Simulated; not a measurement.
**Te2Pd3: one candidate structure**

Where does Te2Pd3 go from the start given, Mg3P2 type (Pn-3m, No. 224)?

Method: DFT PBE, scalar-relativistic, plane waves, PAW.

## Step 1: The system as given

Symmetry: Pn-3m, No. 224, cubic system. Conventional cell: a = 5.972 Å, b = 5.972 Å, c = 5.972 Å, α = 90.00°, β = 90.00°, γ = 90.00°. Te (site symmetry -3m) has 6 Pd at 2.59 Å as nearest neighbours. Around Pd (site symmetry -42m) lie 4 Te at 2.59 Å.

Structure file:

```xyz
10
Lattice="5.9716 0.0000 0.0000 0.0000 5.9716 0.0000 0.0000 0.0000 5.9716" Properties=species:S:1:pos:R:3 pbc="T T T"
Te    1.4929    1.4929    1.4929
Te    1.4929    4.4787    4.4787
Te    4.4787    4.4787    1.4929
Te    4.4787    1.4929    4.4787
Pd    0.0000    2.9858    2.9858
Pd    0.0000    2.9858    0.0000
Pd    2.9858    0.0000    2.9858
Pd    0.0000    0.0000    2.9858
Pd    2.9858    0.0000    0.0000
Pd    2.9858    2.9858    0.0000
```

## Step 2: Probe: one point at the start

input.yaml reads:

```yaml
crystal:
  lattice:
    - [5.9715786538, 0.0, 0.0]
    - [0.0, 5.9715786538, 0.0]
    - [0.0, 0.0, 5.9715786538]
  atoms:
    - { symbol: Te, position: [0.25, 0.25, 0.25] }
    - { symbol: Te, position: [0.25, 0.75, 0.75] }
    - { symbol: Te, position: [0.75, 0.75, 0.25] }
    - { symbol: Te, position: [0.75, 0.25, 0.75] }
    - { symbol: Pd, position: [0.0, 0.5, 0.5] }
    - { symbol: Pd, position: [0.0, 0.5, 0.0] }
    - { symbol: Pd, position: [0.5, 0.0, 0.5] }
    - { symbol: Pd, position: [0.0, 0.0, 0.5] }
    - { symbol: Pd, position: [0.5, 0.0, 0.0] }
    - { symbol: Pd, position: [0.5, 0.5, 0.0] }
basis:
  ecutwfc: 420
kpoints:
  mp_grid: { grid: [4, 4, 4] }
hamiltonian:
  xc: pbe
scf:
  occupations: { method: gaussian, width: 0.1 }
  lower_state_search: "off"
output:
  forces: true
  stress: true
  eigenvalues: true
```

Command:

```
> dft run input.yaml --threads 1 --pin off --max-ram 2560MiB --backend cpu --events-out ev --progress --plain --runs-dir out
```

The program printed (excerpt; [...] marks lines left out):

```text
Warning: RAYON_NUM_THREADS=1 ignored (pool sized by the plan → 1); use --threads N
[...]
Pseudopotentials: kind: paw
Pseudopotential: Te, paw, valence charge 16, recommended cutoff 420 eV (normal), Te.paw
Pseudopotential: Pd, paw, valence charge 18, recommended cutoff 420 eV (normal), Pd.paw
Functional definition: PBE
[...]
Crystal: 10 atoms, lattice volume = 212.945 Å³
Basis set: ecut = 420 eV, 4139 PW (Γ), exchange–correlation on 80×80×80 points (8 copies of the dense FFT grid, shifted against one another)
Bands: 104, of which v1, the nominal top of the filled ones, is band 86 counted from 1 (85 counted from 0)
Symmetry: 48 space group operations
Space group: Pn-3m (ITA 224), of the structure as read, at distance tolerance 6.0e-5 Å
[...]
Entropy (-TS):   -0.050366 eV (-5.037 meV/atom)
Fermi energy:    14.244422 eV
[...]
--- Forces (eV/Å), atoms counted from 1 ---
  atom   1  Te     0.00000000    -0.00000000     0.00000000
  atom   2  Te     0.00000000     0.00000000    -0.00000000
  atom   3  Te     0.00000000    -0.00000000    -0.00000000
  atom   4  Te     0.00000000    -0.00000000     0.00000000
  atom   5  Pd     0.00000000     0.00000000     0.00000000
  atom   6  Pd    -0.00000000     0.00000000     0.00000000
  atom   7  Pd     0.00000000     0.00000000    -0.00000000
  atom   8  Pd     0.00000000     0.00000000     0.00000000
[...]
--- Stress (GPa, compression-positive) ---
       12.414637      -0.000000       0.000000
       -0.000000      12.414637      -0.000000
        0.000000       0.000000      12.414637
  P = ⅓ Tr σ = 12.4146 GPa (124.146 kbar)
--- Band table (eV; the first three rows and the last of 10) ---
[...]
```

Wall time 10 s (1 thread of Arm Neoverse V2, shared host); peak memory 0.52 GiB.

Read-out: pressure 12.4 GPa, largest force 0.00 eV/Å, gap on this mesh none (metal). Stress or forces are large, so a loose relaxation on a coarse mesh comes first.

(Continued in part 2 of 3.)
